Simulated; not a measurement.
# CuSn3: candidate structures

2 trial structures of CuSn3 are relaxed, then compared.

Program: an electronic-structure code. Level of theory: DFT PBE, scalar-relativistic, plane waves, PAW. These are calculated values, not measurements.

**1. The starting structure**

It takes space group Pm-3n (No. 223, cubic). The conventional cell has a = 5.786 Å, b = 5.786 Å, c = 5.786 Å, α = 90.00°, β = 90.00°, γ = 90.00°. Around Cu (site symmetry m-3) lie 12 Sn at 3.23 Å. Sn (site symmetry -4m2) has 2 Sn at 2.89 Å and 4 Cu at 3.23 Å as nearest neighbours.

Coordinates:

```xyz
8
Lattice="5.7863 0.0000 0.0000 0.0000 5.7863 0.0000 0.0000 0.0000 5.7863" Properties=species:S:1:pos:R:3 pbc="T T T"
Cu    0.0000    0.0000    0.0000
Cu    2.8932    2.8932    2.8932
Sn    0.0000    2.8932    1.4466
Sn    0.0000    2.8932    4.3397
Sn    1.4466    0.0000    2.8932
Sn    4.3397    0.0000    2.8932
Sn    2.8932    4.3397    0.0000
Sn    2.8932    1.4466    0.0000
```

This is candidate A: A15 type (Pm-3n, No. 223).

**2. Probe: one point at the start (candidate A)**

The input, input.yaml:

```yaml
crystal:
  lattice:
    - [5.7863305155, 0.0, 0.0]
    - [0.0, 5.7863305155, 0.0]
    - [0.0, 0.0, 5.7863305155]
  atoms:
    - { symbol: Cu, position: [0.0, 0.0, 0.0] }
    - { symbol: Cu, position: [0.5, 0.5, 0.5] }
    - { symbol: Sn, position: [0.0, 0.5, 0.25] }
    - { symbol: Sn, position: [0.0, 0.5, 0.75] }
    - { symbol: Sn, position: [0.25, 0.0, 0.5] }
    - { symbol: Sn, position: [0.75, 0.0, 0.5] }
    - { symbol: Sn, position: [0.5, 0.75, 0.0] }
    - { symbol: Sn, position: [0.5, 0.25, 0.0] }
basis:
  ecutwfc: 420
kpoints:
  mp_grid: { grid: [4, 4, 4] }
hamiltonian:
  xc: pbe
scf:
  occupations: { method: gaussian, width: 0.1 }
  lower_state_search: "off"
output:
  forces: true
  stress: true
  eigenvalues: true
```

Command:

```sh
> dft run input.yaml --threads 1 --pin off --max-ram 2560MiB --backend cpu --events-out ev --progress --plain --runs-dir out
```

Standard output, cut to the lines that bear on the results:

```text
[...]
SCF converged after 7 iterations
Free energy (F): -49393.532828 eV
[...]
E sigma→0 (E₀):  -49393.521711 eV
Entropy (-TS):   -0.022233 eV (-2.779 meV/atom)
Fermi energy:    11.054000 eV
[...]
--- Forces (eV/Å), atoms counted from 1 ---
  atom   1  Cu     0.00000000    -0.00000000     0.00000000
  atom   2  Cu     0.00000000    -0.00000000     0.00000000
  atom   3  Sn    -0.00000000     0.00000000    -0.00000000
  atom   4  Sn    -0.00000000     0.00000000    -0.00000000
  atom   5  Sn     0.00000000    -0.00000000    -0.00000000
  atom   6  Sn    -0.00000000     0.00000000     0.00000000
  atom   7  Sn     0.00000000     0.00000000     0.00000000
  atom   8  Sn    -0.00000000    -0.00000000     0.00000000
[...]
--- Stress (GPa, compression-positive) ---
        0.736618       0.000000       0.000000
        0.000000       0.736618       0.000000
        0.000000       0.000000       0.736618
  P = ⅓ Tr σ = 0.7366 GPa (7.366 kbar)
--- Band table (eV; the first three rows and the last of 10) ---
[...]
```

Run time: 14 s. Hardware: 1 thread of Intel Xeon Platinum 8259CL at 2.50GHz (Skylake/Cascade Lake), shared host; peak memory 0.54 GiB.

From the probe: pressure 0.7 GPa, largest force 0.00 eV/Å, gap on this mesh none (metal). The gap decides the next run's mesh: 8×8×8 points.

**3. Full relaxation (candidate A)**

input.yaml, as its differences from that of step 2:

```diff
@@ -17,3 +17,3 @@
 kpoints:
-  mp_grid: { grid: [4, 4, 4] }
+  mp_grid: { grid: [8, 8, 8] }
 hamiltonian:
@@ -22,3 +22,2 @@
   occupations: { method: gaussian, width: 0.1 }
-  lower_state_search: "off"
 output:
@@ -27 +26,6 @@
   eigenvalues: true
+relax:
+  adjacent_minimum: "off"
+  f_tol: 0.01
+  max_steps: 80
+  cell: { stress_tol: 0.05 }
```

Command:

```sh
> dft run input.yaml --threads 1 --pin off --max-ram 2560MiB --backend cpu --events-out ev --progress --plain --runs-dir out
```

Standard output:

```text
Warning: RAYON_NUM_THREADS=1 ignored (pool sized by the plan → 1); use --threads N
Engine: dft, x86_64-unknown-linux-gnu
Pseudopotentials: kind: paw
Pseudopotential: Cu, paw, valence charge 19, recommended cutoff 420 eV (normal), Cu.paw
Pseudopotential: Sn, paw, valence charge 14, recommended cutoff 420 eV (normal), Sn.paw
Functional definition: PBE
  parameter kappa = 0.804
  parameter beta = 0.06672455060314922
  exchange = pbe_x(kappa = kappa, mu = beta*pi^2/3)
  correlation = pbe_c(beta = beta)
Crystal: 8 atoms, lattice volume = 193.736 Å³
Basis set: ecut = 420 eV, 3791 PW (Γ), exchange–correlation on 80×80×80 points (8 copies of the dense FFT grid, shifted against one another)
Bands: 74, of which v1, the nominal top of the filled ones, is band 61 counted from 1 (60 counted from 0)
Symmetry: 48 space group operations
Space group: Pm-3n (ITA 223), of the structure as read, at distance tolerance 5.8e-5 Å
k-points: 35 of 512
Non-local potential: Cu, projectors of the file, l = 0: 3, l = 1: 2, l = 2: 3, l = 3: 1
Non-local potential: Sn, projectors of the file, l = 0: 2, l = 1: 2, l = 2: 2, l = 3: 2
PAW form: soft (Blöchl's): semilocal exchange-correlation on the pseudo side does not see the compensation charge
PAW one-centre angular grid: Cu, 590 points (default); XC on 64 Gauss nodes
PAW one-centre angular grid: Sn, 590 points (default); XC on 64 Gauss nodes
Initial density: superposition of atomic densities (neutral atoms: chi_scale 0, normalization atom), corrected by the library's trained network
Initial wavefunctions: pseudopotential atomic-orbital guess
Functional: x = pbe(κ = 0.804, μ = 0.2195149727645171), c = pbe(β = 0.06672455060314922)
SCF iter   1: F=—  HF=-49393.267432 eV  |F-HF|=—  |Δ(HF+E_count)|=         —  Δρ=1.91e-3  dr2=5.75e-3  ethr=1.77e-3  ⟨swp⟩=6.6  Hψ=10372  notcnv=0  defer=25
preconditioner: auto → Kerker (q_TF=auto, 2.526 Å⁻¹)  [metal: Δε(μ)=0.020 eV  Ē_g=16.757 eV  σ=0.100 eV  W_gap=0.11  n_scr=56 (ndim 8)  ℏωp=27.5 eV  f_vac=0.000  D(μ)=5.39/eV (n_scr^D=32)]
SCF iter   2: F=—  HF=-49393.267463 eV  |F-HF|=—  |Δ(HF+E_count)|=   3.09e-5  Δρ=6.59e-4  dr2=5.69e-4  ethr=4.72e-6  ⟨swp⟩=2.3  Hψ=4922  notcnv=0  defer=26
SCF iter   3: F=—  HF=-49393.267435 eV  |F-HF|=—  |Δ(HF+E_count)|=   2.81e-5  Δρ=4.59e-4  dr2=3.95e-4  ethr=4.66e-7  ⟨swp⟩=2.0  Hψ=4477  notcnv=0  defer=26
SCF iter   4: F=—  HF=-49393.267425 eV  |F-HF|=—  |Δ(HF+E_count)|=   9.76e-6  Δρ=9.40e-5  dr2=2.05e-5  ethr=3.24e-7  ⟨swp⟩=2.0  Hψ=2727  notcnv=0  defer=26
SCF iter   5: F=—  HF=-49393.267441 eV  |F-HF|=—  |Δ(HF+E_count)|=   1.55e-5  Δρ=5.00e-5  dr2=3.43e-6  ethr=1.68e-8  ⟨swp⟩=3.0  Hψ=4576  notcnv=0  defer=26
SCF iter   6: F=—  HF=-49393.267440 eV  |F-HF|=—  |Δ(HF+E_count)|=   4.66e-7  Δρ=1.49e-5  dr2=3.44e-7  ethr=2.81e-9  ⟨swp⟩=2.1  Hψ=4175  notcnv=0  defer=26
SCF iter   7: F=-49393.267440 eV  HF=-49393.267440 eV  |F-HF|=7.73e-9  |Δ(HF+E_count)|=   6.88e-8  Δρ=3.43e-6  dr2=2.23e-8  ethr=8.20e-11  ⟨swp⟩=9.9  Hψ=10544  notcnv=0
SCF 1 converged in 7 iterations: F = -49393.267440 eV  dr2 = 2.23e-8
relax step   1: F+E_penalty+E_count = -49393.26744003 eV  Δ(F+E_penalty+E_count) = +0.000e0 eV  max|allowed force component| = 1.128e-17 eV/Å  Δτ_max = 0.0000 Å  P = +0.610 GPa  Ω = 193.736 Å³  (7 SCF iters, dr2 threshold 1.00e-7 eV, accepted)
Crystal: 8 atoms, lattice volume = 196.939 Å³
Basis set: ecut = 420 eV, 3887 PW (Γ), exchange–correlation on 80×80×80 points (8 copies of the dense FFT grid, shifted against one another)
Initial density: handed on by an earlier stage of this run
Initial wavefunctions: those handed on with the density
iter 1 solved again at ethr=7.75e-6 eV; its pass at ethr=3.10e-3 eV (dr2=9.45e-3 eV) is discarded
SCF iter   1: F=—  HF=-49393.271409 eV  |F-HF|=—  |Δ(HF+E_count)|=         —  Δρ=2.40e-3  dr2=9.46e-3  ethr=7.75e-6  ⟨swp⟩=1.5  Hψ=13134  notcnv=0
preconditioner: auto → Kerker (q_TF=auto, 2.519 Å⁻¹)  [metal: Δε(μ)=0.023 eV  Ē_g=16.692 eV  σ=0.100 eV  W_gap=0.13  n_scr=56 (ndim 8)  ℏωp=27.2 eV  f_vac=0.000  D(μ)=5.31/eV (n_scr^D=32)]
SCF iter   2: F=—  HF=-49393.270258 eV  |F-HF|=—  |Δ(HF+E_count)|=   1.15e-3  Δρ=4.04e-4  dr2=5.99e-4  ethr=7.75e-6  ⟨swp⟩=2.0  Hψ=2977  notcnv=0
SCF iter   3: F=—  HF=-49393.270063 eV  |F-HF|=—  |Δ(HF+E_count)|=   1.95e-4  Δρ=3.51e-4  dr2=3.72e-4  ethr=4.91e-7  ⟨swp⟩=2.0  Hψ=3033  notcnv=0
SCF iter   4: F=—  HF=-49393.270004 eV  |F-HF|=—  |Δ(HF+E_count)|=   5.88e-5  Δρ=7.58e-5  dr2=1.15e-5  ethr=3.05e-7  ⟨swp⟩=2.0  Hψ=2984  notcnv=0
SCF iter   5: F=—  HF=-49393.270010 eV  |F-HF|=—  |Δ(HF+E_count)|=   6.01e-6  Δρ=1.70e-5  dr2=8.76e-7  ethr=9.40e-9  ⟨swp⟩=2.0  Hψ=4715  notcnv=0
SCF iter   6: F=-49393.270010 eV  HF=-49393.270010 eV  |F-HF|=1.48e-8  |Δ(HF+E_count)|=   1.42e-7  Δρ=2.76e-6  dr2=2.42e-8  ethr=6.56e-10  ⟨swp⟩=6.5  Hψ=9667  notcnv=0
SCF 2 converged in 6 iterations: F = -49393.270010 eV  dr2 = 2.42e-8
relax step   2: F+E_penalty+E_count = -49393.27001002 eV  Δ(F+E_penalty+E_count) = -2.570e-3 eV  max|allowed force component| = 1.764e-17 eV/Å  Δτ_max = 0.0000 Å  P = -0.251 GPa  Ω = 196.939 Å³  energy of the carried Pulay correction = -8.810e-4 eV  (6 SCF iters, dr2 threshold 8.00e-7 eV, accepted)
Crystal: 8 atoms, lattice volume = 195.993 Å³
iter 1 solved again at ethr=6.03e-7 eV; its pass at ethr=3.10e-3 eV (dr2=7.36e-4 eV) is discarded
SCF iter   1: F=—  HF=-49393.271151 eV  |F-HF|=—  |Δ(HF+E_count)|=         —  Δρ=7.11e-4  dr2=8.20e-4  ethr=6.03e-7  ⟨swp⟩=2.3  Hψ=11093  notcnv=0
preconditioner: auto → Kerker (q_TF=auto, 2.521 Å⁻¹)  [metal: Δε(μ)=0.019 eV  Ē_g=16.695 eV  σ=0.100 eV  W_gap=0.11  n_scr=56 (ndim 8)  ℏωp=27.3 eV  f_vac=0.000  D(μ)=5.36/eV (n_scr^D=32)]
SCF iter   2: F=—  HF=-49393.271066 eV  |F-HF|=—  |Δ(HF+E_count)|=   8.50e-5  Δρ=1.23e-4  dr2=5.35e-5  ethr=6.03e-7  ⟨swp⟩=2.0  Hψ=2984  notcnv=0
SCF iter   3: F=—  HF=-49393.271034 eV  |F-HF|=—  |Δ(HF+E_count)|=   3.15e-5  Δρ=1.01e-4  dr2=3.04e-5  ethr=4.39e-8  ⟨swp⟩=2.0  Hψ=2969  notcnv=0
SCF iter   4: F=—  HF=-49393.271030 eV  |F-HF|=—  |Δ(HF+E_count)|=   4.67e-6  Δρ=2.03e-5  dr2=1.01e-6  ethr=2.49e-8  ⟨swp⟩=2.0  Hψ=2987  notcnv=0
iter 5 did not close the SCF: its close was put off for the readings that it lacked (scf_convergence_deferred on its scf_iter line)
SCF iter   5: F=-49393.271030 eV  HF=-49393.271030 eV  |F-HF|=1.54e-9  |Δ(HF+E_count)|=   4.82e-7  Δρ=3.17e-6  dr2=2.75e-8  ethr=8.30e-10  ⟨swp⟩=2.0  Hψ=4720  notcnv=0
SCF iter   6: F=-49393.271030 eV  HF=-49393.271030 eV  |F-HF|=2.31e-9  |Δ(HF+E_count)|=   1.63e-8  Δρ=1.09e-6  dr2=3.87e-9  ethr=2.25e-11  ⟨swp⟩=2.8  Hψ=8459  notcnv=0
SCF 3 converged in 6 iterations: F = -49393.271030 eV  dr2 = 3.87e-9
relax step   3: F+E_penalty+E_count = -49393.27103008 eV  Δ(F+E_penalty+E_count) = -1.020e-3 eV  max|allowed force component| = 1.395e-17 eV/Å  Δτ_max = 0.0000 Å  P = -0.005 GPa  Ω = 195.993 Å³  energy of the carried Pulay correction = -6.224e-4 eV  (6 SCF iters, dr2 threshold 1.58e-7 eV, accepted)
Initial wavefunctions: pseudopotential atomic-orbital guess (no wavefunctions were taken with the density)
iter 1 solved again at ethr=6.92e-8 eV; its pass at ethr=3.10e-3 eV (dr2=8.44e-5 eV) is discarded
SCF iter   1: F=—  HF=-49393.270916 eV  |F-HF|=—  |Δ(HF+E_count)|=         —  Δρ=2.58e-4  dr2=2.77e-6  ethr=6.92e-8  ⟨swp⟩=3.7  Hψ=17752  notcnv=0
preconditioner: auto → Kerker (q_TF=auto, 2.521 Å⁻¹)  [metal: Δε(μ)=0.020 eV  Ē_g=16.698 eV  σ=0.100 eV  W_gap=0.11  n_scr=56 (ndim 8)  ℏωp=27.3 eV  f_vac=0.000  D(μ)=5.35/eV (n_scr^D=32)]
SCF iter   2: F=—  HF=-49393.271456 eV  |F-HF|=—  |Δ(HF+E_count)|=   5.40e-4  Δρ=1.31e-4  dr2=7.54e-7  ethr=2.27e-9  ⟨swp⟩=1.6  Hψ=2863  notcnv=0
SCF iter   3: F=—  HF=-49393.271644 eV  |F-HF|=—  |Δ(HF+E_count)|=   1.87e-4  Δρ=7.22e-6  dr2=3.33e-8  ethr=6.18e-10  ⟨swp⟩=1.8  Hψ=2686  notcnv=0
SCF iter   4: F=—  HF=-49393.271644 eV  |F-HF|=—  |Δ(HF+E_count)|=   2.14e-7  Δρ=6.54e-7  dr2=3.54e-10  ethr=2.73e-11  ⟨swp⟩=2.0  Hψ=4702  notcnv=0
SCF iter   5: F=—  HF=-49393.271644 eV  |F-HF|=—  |Δ(HF+E_count)|=  3.86e-10  Δρ=3.98e-7  dr2=1.75e-10  ethr=1.00e-12  ⟨swp⟩=2.0  Hψ=3038  notcnv=0
SCF iter   6: F=-49393.271644 eV  HF=-49393.271644 eV  |F-HF|=2.91e-11  |Δ(HF+E_count)|=  1.75e-10  Δρ=1.02e-7  dr2=1.68e-11  ethr=1.00e-12  ⟨swp⟩=4.2  Hψ=8804  notcnv=0
SCF 4 converged in 6 iterations: F = -49393.271644 eV  dr2 = 1.68e-11
relax step   4: F+E_penalty+E_count = -49393.27164374 eV  Δ(F+E_penalty+E_count) = -6.137e-4 eV  max|allowed force component| = 1.952e-17 eV/Å  Δτ_max = 0.0000 Å  P = -0.008 GPa  Ω = 195.993 Å³  stress off target by 7.60e-3 GPa  SCF on the basis re-selected at this cell (its energy is not comparable with the rows above)  (6 SCF iters)
basis re-selected at this cell: Δ(F+E_penalty+E_count) = -6.137e-4 eV, ΔP = -0.002 GPa vs the last step (what re-selecting the basis moved, of the pressure what is left beyond the Pulay correction that the steps carried, after the strain that the cell walked since its last selection, with what the two solves' SCF thresholds leave and, on support functions, any second-order correction that the steps lacked; it is no measure of the basis error at this ecutwfc). This SCF's stress stands 7.60e-3 GPa from its target on what of the cell is left free (relax.cell.stress_tol is 5.00e-2 GPa) and its largest allowed force component is 1.95e-17 eV/Å (relax.f_tol is 1.00e-2 eV/Å): within both
SCF converged after 6 iterations
Free energy (F): -49393.271644 eV
Harris-Foulkes:  -49393.271644 eV  (|F-HF|=2.91e-11)
Internal energy: -49393.244869 eV  (E = F + TS)
E sigma→0 (E₀):  -49393.258257 eV
Entropy (-TS):   -0.026774 eV (-3.347 meV/atom)
Fermi energy:    10.933458 eV
--- Per-component energies (eV) ---
  E_band       = -1407.644518
  E_kinetic    = 1713.690289
  E_local      = -15447.404424  (includes V_loc(G=0)·N_el)
  E_nonlocal   = 600.376607
  E_hartree    = 7788.833963
  E_xc         = -2471.990918
  E_vxc        = -802.798417  (∫ρ·V_xc dr)
  E_paw        = -28149.908526  (= ΣΔE_a)
  E_vpaw       = -3049.177721  (= ΣTr[D̂ρ^β])
  E_aug_tail   = 0.000591  (compensation charges beyond the density's cutoff)
  E_ewald      = -13426.842452
  E_smearing   = -0.026774  (= −TS)
  E_closure    = 0.000000  (closes the sum)
  Σ components = -49393.271644   (vs F -49393.271644, Δ=0.00e0)
--- Forces (eV/Å), atoms counted from 1 ---
  atom   1  Cu     0.00000000     0.00000000     0.00000000
  atom   2  Cu     0.00000000     0.00000000     0.00000000
  atom   3  Sn    -0.00000000    -0.00000000    -0.00000000
  atom   4  Sn     0.00000000     0.00000000     0.00000000
  atom   5  Sn    -0.00000000    -0.00000000    -0.00000000
  atom   6  Sn     0.00000000     0.00000000     0.00000000
  atom   7  Sn    -0.00000000     0.00000000    -0.00000000
  atom   8  Sn     0.00000000     0.00000000     0.00000000
  max |Σ_I F_I| component: 1.04e-17 eV/Å
--- Stress (GPa, compression-positive) ---
       -0.007605      -0.000000       0.000000
       -0.000000      -0.007605      -0.000000
        0.000000      -0.000000      -0.007605
  P = ⅓ Tr σ = -0.0076 GPa (-0.076 kbar)
--- Band table (eV; the first three rows and the last of 35) ---
  k-point 0: bands = ["-101.2615", "-101.2615", "-58.6537", "-58.6537", "-58.6537", "-58.6537", "-58.6537", "-58.6537", "-10.8889", "-10.8768", "-10.8768", "-10.7119", "-10.7119", "-10.7119", "-10.6458", "-10.6458", "-10.6458", "-10.6254", "-10.5843", "-10.5843", "-10.5843", "-10.5821", "-10.5821", "-10.5706", "-10.5440", "-10.5440", "-10.5440", "-10.5178", "-10.5178", "-10.4750", "-10.4750", "-10.4750", "-10.4738", "-10.4738", "-10.4738", "-10.3485", "-10.3485", "-10.3485", "0.0694", "3.2285", "3.2285", "5.3659", "5.3659", "5.3659", "7.0216", "7.5418", "7.5418", "8.2358", "8.2358", "8.2358", "8.5023", "8.5023", "8.5023", "8.7731", "8.7731", "8.8104", "8.8104", "8.8104", "9.1613", "9.1613", "11.3564", "11.3564", "11.3564", "11.5741", "11.5741", "11.5741", "11.7245", "13.0229", "14.3923", "14.3923", "14.3923", "16.1725", "16.1725", "16.1725"]
  k-point 1: bands = ["-101.2615", "-101.2615", "-58.6537", "-58.6537", "-58.6537", "-58.6537", "-58.6537", "-58.6537", "-10.8858", "-10.8771", "-10.8597", "-10.7105", "-10.7079", "-10.7079", "-10.6502", "-10.6428", "-10.6428", "-10.6230", "-10.5851", "-10.5851", "-10.5845", "-10.5814", "-10.5804", "-10.5692", "-10.5448", "-10.5433", "-10.5433", "-10.5203", "-10.5194", "-10.4818", "-10.4818", "-10.4748", "-10.4748", "-10.4742", "-10.4729", "-10.3690", "-10.3479", "-10.3479", "0.1382", "2.9602", "3.2950", "5.3418", "5.4177", "5.4177", "7.0310", "7.5020", "7.5507", "8.0523", "8.0523", "8.2492", "8.4951", "8.5161", "8.5161", "8.6913", "8.7634", "8.8992", "8.8992", "8.9187", "9.0095", "9.7684", "10.8076", "10.8076", "10.8371", "11.6291", "12.3863", "12.3863", "12.5832", "12.7994", "13.9361", "13.9361", "14.1317", "16.5735", "16.7435", "16.7435"]
  k-point 2: bands = ["-101.2615", "-101.2615", "-58.6537", "-58.6537", "-58.6537", "-58.6537", "-58.6537", "-58.6537", "-10.8840", "-10.8779", "-10.8040", "-10.7062", "-10.6986", "-10.6986", "-10.6610", "-10.6331", "-10.6331", "-10.6165", "-10.5862", "-10.5862", "-10.5855", "-10.5798", "-10.5773", "-10.5653", "-10.5468", "-10.5417", "-10.5417", "-10.5257", "-10.5233", "-10.5023", "-10.5023", "-10.4758", "-10.4758", "-10.4724", "-10.4711", "-10.4273", "-10.3467", "-10.3467", "0.3439", "2.3706", "3.4936", "5.1879", "5.5618", "5.5618", "6.6049", "7.5256", "7.6873", "7.6873", "8.1892", "8.2857", "8.4733", "8.5586", "8.5586", "8.5907", "8.6986", "8.8023", "8.9543", "8.9543", "9.1768", "10.5474", "10.5474", "10.5831", "10.7754", "11.7960", "12.5153", "13.0718", "13.0718", "13.5714", "13.5714", "13.5778", "13.7391", "15.4420", "17.4814", "17.7836"]
  k-point 34: bands = ["-101.2615", "-101.2615", "-58.6537", "-58.6537", "-58.6537", "-58.6537", "-58.6537", "-58.6537", "-10.6277", "-10.6277", "-10.6277", "-10.6277", "-10.6277", "-10.6277", "-10.6108", "-10.6108", "-10.6108", "-10.6108", "-10.6108", "-10.6108", "-10.5870", "-10.5870", "-10.5870", "-10.5870", "-10.5564", "-10.5564", "-10.5533", "-10.5533", "-10.5533", "-10.5533", "-10.5533", "-10.5533", "-10.5339", "-10.5339", "-10.5339", "-10.5339", "-10.5339", "-10.5339", "3.0109", "3.0109", "3.0109", "3.0109", "3.0109", "3.0109", "6.0299", "6.0299", "8.4148", "8.4148", "8.4148", "8.4148", "8.5664", "8.5664", "8.5664", "8.5664", "8.5664", "8.5664", "12.1176", "12.1176", "12.1176", "12.1176", "12.1176", "12.1176", "13.4187", "13.4187", "13.4187", "13.4187", "13.4187", "13.4187", "13.8053", "13.8053", "13.8053", "13.8053", "14.9196", "14.9196"]
--- Relaxed structure (3 steps of the walk, 3 accepted, 1 SCFs on fresh bases) ---
  F+E_penalty+E_count = -49393.27164374 eV   max|allowed force component| = 1.952e-17 eV/Å   (the final SCF, on the basis selected at the relaxed cell)
  cell:  # Å, volume = 195.9932 Å³
    - [5.808718751707138, -1.0271626370065257e-33, 1.9259299443872356e-34]
    - [-9.62964972193618e-34, 5.808718751707138, -6.419766481290786e-35]
    - [1.9259299443872356e-34, -6.419766481290786e-35, 5.808718751707138]
  atoms:
    - { symbol: Cu, position: [-2.0877071538846438e-36, -2.6436616051786093e-35, -2.4269680309836412e-36] }
    - { symbol: Cu, position: [0.5, 0.5, 0.5] }
    - { symbol: Sn, position: [-1.8080370096893265e-37, 0.5, 0.25] }
    - { symbol: Sn, position: [5.366551798422249e-36, 0.5, 0.75] }
    - { symbol: Sn, position: [0.25, -3.4757649300872856e-35, 0.5] }
    - { symbol: Sn, position: [0.75, 4.0738391948654344e-36, 0.5] }
    - { symbol: Sn, position: [0.5, 0.75, 8.667742967798723e-36] }
    - { symbol: Sn, position: [0.5, 0.25, 2.530980946597226e-35] }
```

It took 3.1 min on 1 thread of Intel Xeon Platinum 8259CL at 2.50GHz (Skylake/Cascade Lake), shared host; peak memory 0.73 GiB.

Step by step:

```csv
step,E - E(step 1) (eV/cell),largest force component (eV/Å),pressure (GPa),volume (Å³)
1,0.0000,0.0000,0.61,193.74
2,-0.0026,0.0000,-0.25,196.94
3,-0.0036,0.0000,-0.01,195.99
4,-0.0042,0.0000,-0.01,195.99
```

Step 1 is the start. Step 4 repeats the geometry before it on a plane-wave basis chosen anew for that cell, so its energy need not be comparable with the rows above.

|  | before | after | change |
| --- | --- | --- | --- |
| a (Å) | 5.786 | 5.809 | +0.4 % |
| b (Å) | 5.786 | 5.809 | +0.4 % |
| c (Å) | 5.786 | 5.809 | +0.4 % |
| volume (Å³/atom) | 24.22 | 24.50 | +1.2 % |
| shortest distance (Å) | 2.893 | 2.904 | +0.4 % |
| space group (0.01 Å) | Pm-3n | Pm-3n | same |

The run keeps the 48 symmetry operations of the start, so it could not have lowered the symmetry.

**4. Candidate B: Cu3Au (L1_2) type (Pm-3m, No. 221)**

Symmetry: Pm-3m, No. 221, cubic system. Conventional cell: a = 4.548 Å, b = 4.548 Å, c = 4.548 Å, α = 90.00°, β = 90.00°, γ = 90.00°. Cu (site symmetry m-3m) has 12 Sn at 3.22 Å as nearest neighbours. Sn (site symmetry 4/mmm) has 4 Cu at 3.22 Å and 8 Sn at 3.22 Å as nearest neighbours.

```cif
data_structure
_symmetry_space_group_name_H-M 'Pm-3m'
_symmetry_Int_Tables_number 221
_cell_length_a 4.5479
_cell_length_b 4.5479
_cell_length_c 4.5479
_cell_angle_alpha 90.000
_cell_angle_beta 90.000
_cell_angle_gamma 90.000
_cell_volume 94.07
loop_
_atom_site_label
_atom_site_type_symbol
_atom_site_symmetry_multiplicity
_atom_site_Wyckoff_symbol
_atom_site_fract_x
_atom_site_fract_y
_atom_site_fract_z
_atom_site_occupancy
Cu1 Cu 1 a 0.00000 0.00000 0.00000 1
Sn1 Sn 3 c 0.00000 0.50000 0.50000 1
```

(Part 1 of 3 ends here.)
